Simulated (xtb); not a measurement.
**C6H3Al (Al(CCH)3) at GFN1-xTB**

What is the vertical singlet–triplet gap of C6H3Al (Al(CCH)3) at GFN1-xTB? 

The results are computed with xtb 6.7.1.

8 further runs of the same task are left out: 8 set aside as unsound or not needed.

### Step 1. The molecule

C6H3Al has 10 atoms, charge 0, and is taken as a singlet. As SMILES, `C#[C][Al]([C]#C)[C]#C`. The shape comes from GFN2-xTB, which is rough for such elements, and wasn't checked as a minimum.

Bond lengths: Al1–C2 1.943 Å, C2–C3 1.212 Å, Al1–C5 1.943 Å, C5–C6 1.212 Å, Al1–C8 1.943 Å, C8–C9 1.212 Å, C3–H4 1.055 Å, C6–H7 1.055 Å, C9–H10 1.055 Å. Angles: Al1–C2–C3 179.3°, C2–Al1–C5 120.0°, C2–Al1–C8 119.9°, C5–Al1–C8 120.1°, Al1–C5–C6 179.5°, Al1–C8–C9 179.7°, C2–C3–H4 179.9°, C5–C6–H7 179.8°, C8–C9–H10 179.8°.

### Step 2. Energy and gradient at GFN1-xTB

struc.tmol reads:

```
$coord
     -0.005574692068      0.008636048390     -0.021637364127  al
      3.666352140693     -0.006727425004     -0.040553522634  c
      5.955717546154     -0.036698481340     -0.031350556408  c
      7.949718758337     -0.060244468853     -0.023923932738  h
     -1.830615491447      3.194903267121      0.003382609763  c
     -2.964715727880      5.183386479020      0.037624447141  c
     -3.949281936072      6.917512554544      0.062890085428  h
     -1.847793101920     -3.167842389016     -0.011867480063  c
     -2.988053845520     -5.153113066503      0.003420404286  c
     -3.985753650277     -6.879850312880      0.022034206613  h
$end
```

Command:

```sh
$ xtb struc.tmol --gfn1 --json --chrg 0 --grad > run.log 2> xtb.err
```

Standard output:

```text
* xtb version 6.7.1
[...]
[WARNING] Please study the warnings concerning your input carefully
-1- prog_main_parseArguments: The use of '--gfn1' is discouraged, please use '--gfn 1' next time
########################################################################
[...]
          :  # basis functions                  40          :
[...]
          :  # electrons                        30          :
[...]
          :  Hamiltonian                  GFN1-xTB          :
[...]
          :  net charge                          0          :
          :  unpaired electrons                  0          :
[...]
   *** convergence criteria satisfied after 8 iterations ***
[...]
         ::                     SUMMARY                     ::
         :::::::::::::::::::::::::::::::::::::::::::::::::::::
         :: total energy             -15.354142797405 Eh    ::
         :: gradient norm              0.019976373686 Eh/a0 ::
         :: HOMO-LUMO gap              5.649046092288 eV    ::
         ::.................................................::
         :: SCC energy               -15.745729111948 Eh    ::
         :: -> electrostatic           0.004990991549 Eh    ::
         :: repulsion energy           0.395077792758 Eh    ::
         :: dispersion energy         -0.003491478215 Eh    ::
         :: halogen bond corr.         0.000000000000 Eh    ::
         :: add. restraining           0.000000000000 Eh    ::
         :: total charge              -0.000000000000 e     ::
         :::::::::::::::::::::::::::::::::::::::::::::::::::::
[...]
        15        2.0000           -0.4528417             -12.3225 (HOMO)
        16                         -0.2452431              -6.6734 (LUMO)
[...]
     #   Z sym  total        # sym  WBO       # sym  WBO       # sym  WBO
 ---------------------------------------------------------------------------
     1  13 al   3.284 --     5 c    0.922     8 c    0.921     2 c    0.921
                             6 c    0.151     3 c    0.151     9 c    0.151
     2   6 c    3.905 --     3 c    2.846     1 al   0.921
     3   6 c    3.981 --     2 c    2.846     4 h    0.965     1 al   0.151
     4   1 h    0.990 --     3 c    0.965
     5   6 c    3.905 --     6 c    2.846     1 al   0.922
     6   6 c    3.981 --     5 c    2.846     7 h    0.965     1 al   0.151
     7   1 h    0.990 --     6 c    0.965
     8   6 c    3.905 --     9 c    2.846     1 al   0.921
     9   6 c    3.981 --     8 c    2.846    10 h    0.965     1 al   0.151
    10   1 h    0.990 --     9 c    0.965
 ---------------------------------------------------------------------------
[...]
          | TOTAL ENERGY              -15.354142797405 Eh   |
          | GRADIENT NORM               0.019976373686 Eh/α |
          | HOMO-LUMO GAP               5.649046092288 eV   |
           -------------------------------------------------
[...]
```

Standard error:

```text
normal termination of xtb
```

Wall time 0.029 s (1 thread of Intel Xeon Platinum 8488C (Sapphire Rapids), shared host).

### Step 3. The triplet at the same level

start.xyz reads:

```xyz
10

Al    -0.00295     0.00457    -0.01145
C      1.94015    -0.00356    -0.02146
C      3.15163    -0.01942    -0.01659
H      4.20681    -0.03188    -0.01266
C     -0.96872     1.69067     0.00179
C     -1.56886     2.74293     0.01991
H     -2.08987     3.66059     0.03328
C     -0.97781    -1.67635    -0.00628
C     -1.58121    -2.72691     0.00181
H     -2.10917    -3.64066     0.01166
```

Command:

```sh
$ xtb start.xyz --grad --json -u 2 --gfn 1 > xtb.out
```

Standard output:

```text
* xtb version 6.7.1
[...]
          :  # basis functions                  40          :
[...]
          :  # electrons                        30          :
[...]
          :  Hamiltonian                  GFN1-xTB          :
[...]
          :  net charge                          0          :
          :  unpaired electrons                  2          :
[...]
   *** convergence criteria satisfied after 18 iterations ***
[...]
         ::                     SUMMARY                     ::
         :::::::::::::::::::::::::::::::::::::::::::::::::::::
         :: total energy             -15.146916791738 Eh    ::
         :: gradient norm              0.154870168716 Eh/a0 ::
         :: HOMO-LUMO gap              0.199609109492 eV    ::
         ::.................................................::
         :: SCC energy               -15.538503106290 Eh    ::
         :: -> electrostatic           0.002709225122 Eh    ::
         :: repulsion energy           0.395077792767 Eh    ::
         :: dispersion energy         -0.003491478215 Eh    ::
         :: halogen bond corr.         0.000000000000 Eh    ::
         :: add. restraining           0.000000000000 Eh    ::
         :: total charge               0.000000000622 e     ::
         :::::::::::::::::::::::::::::::::::::::::::::::::::::
[...]
        16        0.9794           -0.2448706              -6.6633 (HOMO)
        17        0.0206           -0.2375351              -6.4637 (LUMO)
[...]
     #   Z sym  total        # sym  WBO       # sym  WBO       # sym  WBO
 ---------------------------------------------------------------------------
     1  13 Al   3.347 --     5 C    0.947     2 C    0.946     8 C    0.946
                             3 C    0.150     9 C    0.150     6 C    0.150
     2   6 C    3.633 --     3 C    2.471     1 Al   0.946
     3   6 C    3.656 --     2 C    2.471     4 H    0.961     1 Al   0.150
     4   1 H    0.981 --     3 C    0.961
     5   6 C    3.634 --     6 C    2.472     1 Al   0.947
     6   6 C    3.657 --     5 C    2.472     7 H    0.961     1 Al   0.150
     7   1 H    0.982 --     6 C    0.961
     8   6 C    3.634 --     9 C    2.472     1 Al   0.946
     9   6 C    3.657 --     8 C    2.472    10 H    0.961     1 Al   0.150
    10   1 H    0.981 --     9 C    0.961
 ---------------------------------------------------------------------------
[...]
          | TOTAL ENERGY              -15.146916791738 Eh   |
          | GRADIENT NORM               0.154870168716 Eh/α |
          | HOMO-LUMO GAP               0.199609109492 eV   |
           -------------------------------------------------
[...]
```

Standard error:

```text
normal termination of xtb
```

Wall time 0.033 s (1 thread of Intel Xeon Platinum 8488C (Sapphire Rapids), shared host).

### Step 4. Results

Level: GFN1-xTB.

| quantity | value |
| --- | --- |
| singlet: total energy | -15.35414 Eh |
| singlet: dipole moment | 0.02 D |
| singlet: HOMO energy | -12.32 eV |
| singlet: LUMO energy | -6.67 eV |
| singlet: HOMO–LUMO gap | 5.65 eV |
| singlet: dispersion energy | -9.17 kJ/mol |
| singlet: largest force on an atom | 0.363 eV/Å |
| triplet: total energy | -15.14692 Eh |
| triplet: dipole moment | 0.12 D |
| triplet: HOMO energy (partly filled) | -6.66 eV |
| triplet: LUMO energy | -6.46 eV |
| triplet: dispersion energy | -9.17 kJ/mol |
| triplet: largest force on an atom | 3.770 eV/Å |
| vertical energy of the triplet above the singlet | 5.639 eV |

What this shows: The method runs without spin polarisation, so open shells lack the exchange term that lowers high spin: such gaps come out too high and can have the wrong sign. The largest force (singlet) is 0.36 eV/Å: the shape isn't a stationary point for this species at this level. At this shape the triplet lies 5.64 eV (544 kJ/mol) above the singlet. Mulliken charges (singlet) run from -0.13 on C2 to +0.33 on Al1. Mulliken charges (triplet) run from -0.09 on C5 to +0.24 on Al1.
